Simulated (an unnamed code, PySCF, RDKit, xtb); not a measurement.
# C2H9FSi4: ranking a sample of isomers, part 3 of 3

A sample of isomers of C2H9FSi4 is drawn. Aim: find which of them has the lowest free energy at 298.15 K, then its properties. The sample is small against all isomers, and the most stable one of this formula need not be in it.

xtb, the unnamed code and PySCF; isolated molecules. The steps go on from the part before.

## (17) The anion at the same geometry (PBE0/def2-SVPD)

Input file input.yaml:

```yaml
crystal:
  periodic: [false, false, false]
  atoms:
    - {symbol: C, position_ang: [-1.498549, 1.467677, 2.704433]}
    - {symbol: C, position_ang: [-0.451010, 1.294398, 1.884607]}
    - {symbol: F, position_ang: [-0.747067, -1.496563, 2.177449]}
    - {symbol: Si, position_ang: [0.196648, -0.392775, 1.411474]}
    - {symbol: Si, position_ang: [0.501547, -0.636336, -0.938293]}
    - {symbol: Si, position_ang: [2.719848, 0.150972, -0.584290]}
    - {symbol: Si, position_ang: [2.556554, -0.580270, 1.675048]}
    - {symbol: H, position_ang: [-2.031611, 0.616410, 3.141468]}
    - {symbol: H, position_ang: [-1.867579, 2.464017, 2.972787]}
    - {symbol: H, position_ang: [0.049183, 2.181728, 1.472241]}
    - {symbol: H, position_ang: [-0.392571, 0.101764, -1.878489]}
    - {symbol: H, position_ang: [0.545576, -2.081888, -1.317903]}
    - {symbol: H, position_ang: [2.780887, 1.642540, -0.664164]}
    - {symbol: H, position_ang: [3.802996, -0.438535, -1.423240]}
    - {symbol: H, position_ang: [2.965875, -2.015863, 1.759940]}
    - {symbol: H, position_ang: [3.243510, 0.200927, 2.745590]}
basis:
  gaussian:
    orbitals: def2-SVPD
total_charge: -1
magnetization:
  spin_polarized: true
  initial_magnetization: 1
hamiltonian:
  xc: {name: PBE0}
scf:
  lower_state_search: off
```

The run is started by

```bash
$ dft run input.yaml --threads 2 --pin off --max-ram 5220MiB --events-out events.jsonl --progress --plain --runs-dir runs
```

What it wrote (excerpt; [...] marks lines left out):

```text
Warning: RAYON_NUM_THREADS=2 ignored (pool sized by the plan → 2); use --threads N
Functional definition: PBE0
  name "PBE0"
[...]
2079 factors; their error is unknown
[...]
mean field -36417.38619499 eV, -1338.3142580750 hartree, gradient 4.8e-6 eV, S^2 0.753700; 0 other end points of the search recorded, 0 dependent functions left out
reference -36417.38625006 eV, -1338.3142600989 hartree; 44, 43 occupied and 187, 188 virtual orbitals, 2079 factors
Total energy: -36417.38625006 eV, -1338.3142600989 hartree
Checks for a lower state left out: stability, starts, cluster_reference, orbital_swaps, neighbouring_geometries, increment
```

Run time: 19 s. Hardware: 2 threads of Intel Xeon at 2.70GHz, shared host; peak memory 1.1 GiB.

Parent less the species with the added electron: 0.03 eV.

## (18) The triplet at the same geometry (PBE0/def2-SVPD)

Input file input.yaml:

```yaml
crystal:
  periodic: [false, false, false]
  atoms:
    - symbol: C
      position_ang: [-1.498549, 1.467677, 2.704433]
    - symbol: C
      position_ang: [-0.451010, 1.294398, 1.884607]
    - symbol: F
      position_ang: [-0.747067, -1.496563, 2.177449]
    - symbol: Si
      position_ang: [0.196648, -0.392775, 1.411474]
    - symbol: Si
      position_ang: [0.501547, -0.636336, -0.938293]
    - symbol: Si
      position_ang: [2.719848, 0.150972, -0.584290]
    - symbol: Si
      position_ang: [2.556554, -0.580270, 1.675048]
    - symbol: H
      position_ang: [-2.031611, 0.616410, 3.141468]
    - symbol: H
      position_ang: [-1.867579, 2.464017, 2.972787]
    - symbol: H
      position_ang: [0.049183, 2.181728, 1.472241]
    - symbol: H
      position_ang: [-0.392571, 0.101764, -1.878489]
    - symbol: H
      position_ang: [0.545576, -2.081888, -1.317903]
    - symbol: H
      position_ang: [2.780887, 1.642540, -0.664164]
    - symbol: H
      position_ang: [3.802996, -0.438535, -1.423240]
    - symbol: H
      position_ang: [2.965875, -2.015863, 1.759940]
    - symbol: H
      position_ang: [3.243510, 0.200927, 2.745590]
basis:
  gaussian:
    orbitals: def2-SVPD
magnetization:
  spin_polarized: true
  initial_magnetization: 2
hamiltonian:
  xc: {name: PBE0}
```

The run is started by

```bash
$ dft run input.yaml --threads 2 --pin off --max-ram 5220MiB --events-out events.jsonl --progress --plain --runs-dir runs
```

What it wrote (excerpt; [...] marks lines left out):

```text
Warning: RAYON_NUM_THREADS=2 ignored (pool sized by the plan → 2); use --threads N
[... 2 set-up lines as earlier in the session ...]
[...]
2079 factors; their error is unknown
[...]
mean field -36413.43565498 eV, -1338.1690784072 hartree, gradient 9.9e-6 eV, S^2 2.009514; 9 other end points of the search recorded, 0 dependent functions left out
reference -36413.43570550 eV, -1338.1690802641 hartree; 44, 42 occupied and 187, 189 virtual orbitals, 2079 factors
Total energy: -36413.43570550 eV, -1338.1690802641 hartree
```

It took 75 s on 2 threads of Intel Xeon at 2.70GHz, shared host; peak memory 1.2 GiB.

It lies 3.92 eV above the singlet.

## (19) What came out

The summary covers parts 1 to 3.

```
                                           quantity                                                                     value
                             lowest structure found                                   C=C[Si]1(F)[SiH2][SiH2][SiH2]1, singlet
                                      next finalist     F[Si@@H]1C([SiH3])=C[Si@@H]1[SiH3], singlet, 2.2 kcal/mol higher in G
          share at equilibrium, among the finalists                                                                    96.4 %
                                             funnel  17 starts, 17 minima at GFN2-xTB, 14 screening runs, 4 relaxed, 4 ranked
                     dipole moment (PBE0/def2-SVPD)                                                                    1.59 D
                       HOMO energy (PBE0/def2-SVPD)                                                                  -7.09 eV
                       LUMO energy (PBE0/def2-SVPD)                                                                  -1.44 eV
                     HOMO–LUMO gap (PBE0/def2-SVPD)                                                                   5.64 eV
              lowest excitation (TD-PBE0/def2-SVPD)                                                       4.32 eV (f = 0.000)
       strongest of the states computed, same level                                                       5.47 eV (f = 0.247)
lowest triplet excitation, same level, Tamm-Dancoff                                                                   3.93 eV
                         vertical ionisation energy                                                                   8.65 eV
                         vertical electron affinity                                                                   0.03 eV
                      vertical triplet less singlet                                                                  +3.92 eV
```

**Reading.** The lowest structure found is `C=C[Si]1(F)[SiH2][SiH2][SiH2]1`. The margin, 2.2 kcal/mol, is modest. HF/STO-3G, r2SCAN-D4/def2-SVP, B3LYP/def2-SVP, HF/def2-SVP and MP2/def2-SVP already put its bonding pattern lowest among the structures in one piece; GFN2-xTB favours the singlet F[Si@@H]1C([SiH3])=C[Si@@H]1[SiH3]. 5 minima inside the window were never screened. The search is not exhaustive (a finite list of starts, one conformer a finalist), so a lower isomer can't be ruled out. Patterns outside the rules of the enumeration were met only by chance. The lowest isomer need not be the one that is made and kept in a bottle, which depends on barriers.
